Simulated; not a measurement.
# SnTe: a single-point run

The task is a single-point run on SnTe. The structure is shown as the input types it.

Method: density functional or hybrid calculation with the settings of its input, plane waves (as first typed).

8 further runs of the same task are left out: 1 for a known fault of the program, 7 that didn't finish.

### 1 Starting point

Symmetry: Fm-3m, No. 225, cubic system. Conventional cell: a = 6.379 Å, b = 6.379 Å, c = 6.379 Å, α = 90.00°, β = 90.00°, γ = 90.00°. Around Sn (site symmetry m-3m) lie 6 Te at 3.19 Å. Around Te (site symmetry m-3m) lie 6 Sn at 3.19 Å.

Structure file:

```cif
data_structure
_symmetry_space_group_name_H-M 'Fm-3m'
_symmetry_Int_Tables_number 225
_cell_length_a 6.3787
_cell_length_b 6.3787
_cell_length_c 6.3787
_cell_angle_alpha 90.000
_cell_angle_beta 90.000
_cell_angle_gamma 90.000
_cell_volume 259.53
loop_
_atom_site_label
_atom_site_type_symbol
_atom_site_symmetry_multiplicity
_atom_site_Wyckoff_symbol
_atom_site_fract_x
_atom_site_fract_y
_atom_site_fract_z
_atom_site_occupancy
Sn1 Sn 4 a 0.00000 0.00000 0.00000 1
Te1 Te 4 b 0.50000 0.00000 0.00000 1
```

### 2 The run

The input, input.yaml:

```yaml
crystal:
  lattice:
    - [0.0, 3.1893303407, 3.1893303407]
    - [3.1893303407, 0.0, 3.1893303407]
    - [3.1893303407, 3.1893303407, 0.0]
  atoms:
    - { symbol: Sn, position: [0.0, 0.0, 0.0] }
    - { symbol: Te, position: [0.5, 0.5, 0.5] }
kpoints:
  mp_grid: { grid: [6, 6, 6] }
hamiltonian:
  xc: pbesol
scf:
  occupations: { method: fermi_dirac, width: 0.02 }
  n_extra_bands: 4
  max_iter: 5
output:
  forces: true
  stress: true
  eigenvalues: true
```

Run with:

```sh
dft run input.yaml --threads 4 --pin off --max-ram 3686MiB --backend cpu --events-out ev --progress --plain --runs-dir out
```

Standard output:

```text
Warning: RAYON_NUM_THREADS=4 ignored (pool sized by the plan → 4); use --threads N
scf.n_extra_bands = 4 over 15 filled bands (N_el = 30.0): the run solves 19 bands
Engine: dft, x86_64-unknown-linux-gnu
Pseudopotentials: kind: paw
Pseudopotential: Sn, paw, valence charge 14, recommended cutoff 420 eV (normal), Sn.paw
Pseudopotential: Te, paw, valence charge 16, recommended cutoff 420 eV (normal), Te.paw
Functional definition: PBEsol
  exchange = pbesol_x
  correlation = pbesol_c
Crystal: 2 atoms, lattice volume = 64.883 Å³
Basis set: ecut = 420 eV, 1243 PW (Γ), exchange–correlation on 64×64×64 points (8 copies of the dense FFT grid, shifted against one another)
Bands: 19, of which v1, the nominal top of the filled ones, is band 15 counted from 1 (14 counted from 0)
Symmetry: 48 space group operations
Space group: Fm-3m (ITA 225), of the structure as read, at distance tolerance 4.0e-5 Å
k-points: 16 of 216
Non-local potential: Sn, projectors of the file, l = 0: 2, l = 1: 2, l = 2: 2, l = 3: 2
Non-local potential: Te, projectors of the file, l = 0: 2, l = 1: 2, l = 2: 2, l = 3: 2
PAW form: soft (Blöchl's): semilocal exchange-correlation on the pseudo side does not see the compensation charge
PAW frozen core: Sn, regenerated for the run's functional, and the local potential with it (the file was generated under x = pbe(κ = 0.804, μ = 0.2195149727645171), c = pbe(β = 0.06672455060314922))
PAW frozen core: Te, regenerated for the run's functional, and the local potential with it (the file was generated under x = pbe(κ = 0.804, μ = 0.2195149727645171), c = pbe(β = 0.06672455060314922))
PAW one-centre angular grid: Sn, 590 points (default); XC on 64 Gauss nodes
PAW one-centre angular grid: Te, 590 points (default); XC on 64 Gauss nodes
Initial density: superposition of atomic densities (neutral atoms: chi_scale 0, normalization atom), corrected by the library's trained network
Initial wavefunctions: pseudopotential atomic-orbital guess
Functional: x = pbesol(κ = 0.804, μ = 0.12345679012345678), c = pbesol(β = 0.046)
SCF iter   1: F=—  HF=-12851.837148 eV  |F-HF|=—  |Δ(HF+E_count)|=         —  Δρ=2.24e-3  dr2=3.32e-3  ethr=1.77e-3  ⟨swp⟩=6.6  Hψ=1626  notcnv=0
preconditioner: auto → none  [insulator: Δε(μ)=0.047 eV  Ē_g=8.473 eV  σ=0.020 eV  W_gap=0.52  n_scr=14 (ndim 8)  ℏωp=14.6 eV  f_vac=0.012  D(μ)=0.67/eV (n_scr^D=0)  ε∞_Penn≈4.0]
SCF iter   2: F=—  HF=-12851.833870 eV  |F-HF|=—  |Δ(HF+E_count)|=   3.28e-3  Δρ=8.36e-4  dr2=3.20e-4  ethr=1.11e-5  ⟨swp⟩=2.1  Hψ=652  notcnv=0
SCF iter   3: F=—  HF=-12851.833891 eV  |F-HF|=—  |Δ(HF+E_count)|=   2.04e-5  Δρ=2.94e-4  dr2=7.81e-5  ethr=1.07e-6  ⟨swp⟩=3.3  Hψ=1744  notcnv=0
SCF iter   4: F=—  HF=-12851.833883 eV  |F-HF|=—  |Δ(HF+E_count)|=   7.90e-6  Δρ=1.29e-4  dr2=7.70e-6  ethr=2.60e-7  ⟨swp⟩=3.0  Hψ=1272  notcnv=0
SCF iter   5: F=—  HF=-12851.833887 eV  |F-HF|=—  |Δ(HF+E_count)|=   4.05e-6  Δρ=2.92e-5  dr2=5.19e-7  ethr=2.57e-8  ⟨swp⟩=2.0  Hψ=1107  notcnv=0
Error: did not converge after 5 iterations: dr2 = 5.19e-7 (threshold 1.00e-7), under the density mixer `msr1`, which `scf.mixing.algorithm: auto` chose by the deck's other keys (type `scf.mixing.algorithm: msr1` to keep it); raise `scf.max_iter`, which need not help a stalled SCF, or adjust the mixing (`scf.mixing`) or, under a smearing, its width (`scf.occupations.width`, in either direction: another width is another result); this SCF holds its density and magnetisation to the symmetry operations that it keeps, and cannot end on a state that breaks one of them: if the state sought breaks one, re-run with `crystal.symmetry.detect: false`, without `crystal.symmetry.time_reversal: true`, on a non-collinear deck whose state breaks time reversal, with `crystal.symmetry.time_reversal: false` beside it (there exact exchange or a DFT+U term alone can polarise the run; a magnetic state wants starting moments), where the deck allows it (that run may end on another state, and need not converge either); this run sums exchange and correlation on more points than the dense box has (`basis.xc_grid`), where a deck that converges on the dense box may not converge: try another level (where the key is left out runs that use forces, runs that use the stress, dielectric runs by a finite field, finite-displacement phonons, runs of phonons.displacement_patterns under a GGA or a meta-GGA, phonons by method: dfpt, dielectric runs by the response, runs on support functions, runs on PAW files under a meta-GGA or a hybrid on one, runs at kind: all_electron or under a hybrid on a GGA, runs under a text's formulas of a gradient, and runs on PAW files that evaluate rPW86 or Becke's exchange or LYP's correlation can take a finer level, which can go by the root key accuracy; a number is taken as typed), or, where it is served, `1`, the dense box, on which forces and the stress change with where the atoms sit on the grid; a lower level also moves a field's Born charges, by the response (dielectric, § Limitations, in the input reference) or by a finite field; under a meta-GGA, try another mixer (`scf.mixing.algorithm: anderson` or `broyden`); mind that the stability of the state on which such a run converges can go unchecked at the default of `scf.lower_state_search`; see `basis.xc_grid`, Limitations — the other mixer that `auto` picks from is left to try (`scf.mixing.algorithm: broyden`); it can need more iterations, either can converge an SCF that the other leaves open, and the two can end on different states; the input reference at `scf.mixing.algorithm` says more, and from which start to try it
```

It took 0.41 s on 4 threads of an x86-64 CPU, shared host; peak memory 0.38 GiB.

Residual by cycle. The quantity is the density residual dr2, in eV.

```csv
cycle,residual
1,0.00332
2,3.2e-4
3,7.8e-5
4,7.7e-6
5,5.2e-7
```

### 3 What went wrong

After 5 cycles the loop was ended unconverged. The density residual dr2 fell from 0.00332 to 5.2e-7 eV (threshold 1.0e-7) and was still falling. Its numbers are not properties of the system.

Look at the input: scf.max_iter is 5. The cap on SCF cycles is too low for this system: the loop was cut off before the input and output densities agreed.

What to do: delete scf.max_iter (the default then holds).

### 4 The mended run

Other changes include output requests.

input.yaml: that of step 2 with these lines changed.

```diff
@@ -15,3 +15,2 @@
   n_extra_bands: 4
-  max_iter: 5
 output:
@@ -20 +19,5 @@
   eigenvalues: true
+  write_density: true
+  write_potential: true
+  elf: true
+  volumetric_format: npy
```

Run with:

```sh
dft run input.yaml --threads 4 --pin off --max-ram 3686MiB --backend cpu --events-out ev --progress --plain --runs-dir out
```

The main lines of its log:

```text
[...]
Basis set: ecut = 420 eV, 1243 PW (Γ), exchange–correlation on 64×64×64 points (8 copies of the dense FFT grid, shifted against one another)
[...]
k-points: 16 of 216
[...]
SCF iter   1: F=—  HF=-12851.837148 eV  |F-HF|=—  |Δ(HF+E_count)|=         —  Δρ=2.24e-3  dr2=3.32e-3  ethr=1.77e-3  ⟨swp⟩=6.6  Hψ=1626  notcnv=0
preconditioner: auto → none  [insulator: Δε(μ)=0.047 eV  Ē_g=8.473 eV  σ=0.020 eV  W_gap=0.52  n_scr=14 (ndim 8)  ℏωp=14.6 eV  f_vac=0.012  D(μ)=0.67/eV (n_scr^D=0)  ε∞_Penn≈4.0]
SCF iter   2: F=—  HF=-12851.833870 eV  |F-HF|=—  |Δ(HF+E_count)|=   3.28e-3  Δρ=8.36e-4  dr2=3.20e-4  ethr=1.11e-5  ⟨swp⟩=2.1  Hψ=652  notcnv=0
[...]
SCF iter   5: F=—  HF=-12851.833887 eV  |F-HF|=—  |Δ(HF+E_count)|=   4.04e-6  Δρ=2.88e-5  dr2=5.24e-7  ethr=2.57e-8  ⟨swp⟩=2.0  Hψ=538  notcnv=0
SCF iter   6: F=-12851.833886 eV  HF=-12851.833887 eV  |F-HF|=2.51e-8  |Δ(HF+E_count)|=   3.35e-7  Δρ=5.66e-6  dr2=2.09e-8  ethr=3.33e-10  ⟨swp⟩=10.2  Hψ=2330  notcnv=0
[...]
SCF converged after 6 iterations
Free energy (F): -12851.833886 eV
[...]
E sigma→0 (E₀):  -12851.833442 eV
[...]
Fermi energy:    8.973758 eV
[...]
  P = ⅓ Tr σ = -1.8775 GPa (-18.775 kbar)
[...]
```

It took 0.6 s on 4 threads of an x86-64 CPU, shared host; peak memory 0.41 GiB.

Both runs on one scale. The quantity is the density residual dr2, in eV.

```csv
cycle,first try,second try
1,0.00332,0.00332
2,3.2e-4,3.2e-4
3,7.8e-5,7.8e-5
4,7.7e-6,7.7e-6
5,5.2e-7,5.2e-7
6,-,2.1e-8
```

Axes a, b and c in the maps are those of this run's conventional cell (a, b, c = 6.379, 6.379, 6.379 Å).

Density in a lattice plane of the grid's cell (edges 6.38 and 6.38 Å, at 0.000 of the third edge), which holds Sn and Te.

Values in e/Å³, 12 rows by 12 columns:
```
 4.85  1.71  0.28  0.16  0.38  1.82  5.79  1.81  0.38  0.16  0.28  1.71
 0.45  0.28  0.11  0.08  0.16  0.38  0.54  0.38  0.16  0.08  0.11  0.28
 0.21  0.16  0.08  0.05  0.08  0.16  0.21  0.16  0.08  0.05  0.08  0.16
 0.54  0.38  0.16  0.08  0.11  0.28  0.45  0.28  0.11  0.08  0.16  0.38
 5.79  1.82  0.38  0.16  0.28  1.71  4.85  1.71  0.28  0.16  0.38  1.81
16.47  5.79  0.54  0.21  0.45  4.85 16.47  4.85  0.45  0.21  0.54  5.79
 5.79  1.81  0.38  0.16  0.28  1.71  4.85  1.71  0.28  0.16  0.38  1.82
 0.54  0.38  0.16  0.08  0.11  0.28  0.45  0.28  0.11  0.08  0.16  0.38
 0.21  0.16  0.08  0.05  0.08  0.16  0.21  0.16  0.08  0.05  0.08  0.16
 0.45  0.28  0.11  0.08  0.16  0.38  0.54  0.38  0.16  0.08  0.11  0.28
 4.85  1.71  0.28  0.16  0.38  1.81  5.79  1.82  0.38  0.16  0.28  1.71
16.47  4.85  0.45  0.21  0.54  5.79 16.47  5.79  0.54  0.21  0.45  4.85
```
Columns run along the first of these edges and rows up along the second, over one cell in 12 and 12 even steps from the bottom left corner. Atoms in the plane (fractional): Sn at (0.00, 0.00), Sn at (0.50, 0.50), Te at (0.00, 0.50), Te at (0.50, 0.00).

ELF in the same plane.

Ten even steps from ' ' (0.00) to '@' (0.63):
```
    --++++++**@@@@##==..  ..==##@@@@**++++++--  
----++++++==++%%@@%%##++==++##%%@@%%++==++++++--
++++++++==----**@@@@@@%%%%%%@@@@@@**----==++++++
++++++==::....--**%%@@@@@@@@@@%%**--....::==++++
##****==::..  ..::==****##****==::......::==****
@@@@@@%%**--....::==++++++++++==::....--**%%@@@@
%%%%@@@@@@**----==++++++++++++++==----**@@@@@@%%
==++##%%@@%%++==++++++------++++++==++%%@@%%##++
  ..==##@@@@**++++++--      --++++++**@@@@##==..
--  ::##@@@@##++++++..      ..++++++##@@@@##::  
  ..==##@@@@**++++++--      --++++++**@@@@##==..
==++##%%@@%%++==++++++------++++++==++%%@@%%##++
%%%%@@@@@@**----==++++++++++++++==----**@@@@@@%%
@@@@@@%%**--....::==++++++++++==::....--**%%@@@@
##****==::......::==****##****==::..  ..::==****
++++++==::....--**%%@@@@@@@@@@%%**--....::==++++
++++++++==----**@@@@@@%%%%%%@@@@@@**----==++++++
----++++++==++%%@@%%##++==++##%%@@%%++==++++++--
    --++++++**@@@@##==..  ..==##@@@@**++++++--  
    ..++++++##@@@@##::  --  ::##@@@@##++++++..  
```
Columns run along the first of these edges and rows up along the second, over one cell in 24 and 20 even steps from the bottom left corner. Atoms in the plane (fractional): Sn at (0.00, 0.00), Sn at (0.50, 0.50), Te at (0.00, 0.50), Te at (0.50, 0.00).

Both are smooth fields of the valence electrons: close to the nuclei they are not physical.

The highest ELF values outside the cores: 0.64 on the Te–Sn line, 1.3 Å from Te; 0.64 beside Te, off the lines to its neighbours, 1.3 Å from Te.

### 5 Results

| quantity | value |
| --- | --- |
| first try | not converged, 5 SCF cycles |
| cause | too low a cap on iterations |
| second try | converged, 6 SCF cycles |
| energy (zero set by the potentials) | -12851.8339 eV |
| pressure | -1.88 GPa |
| gap on the mesh | 0.04 eV |
| largest force | 0.000 eV/Å |

The second try converges in 6 SCF cycles.
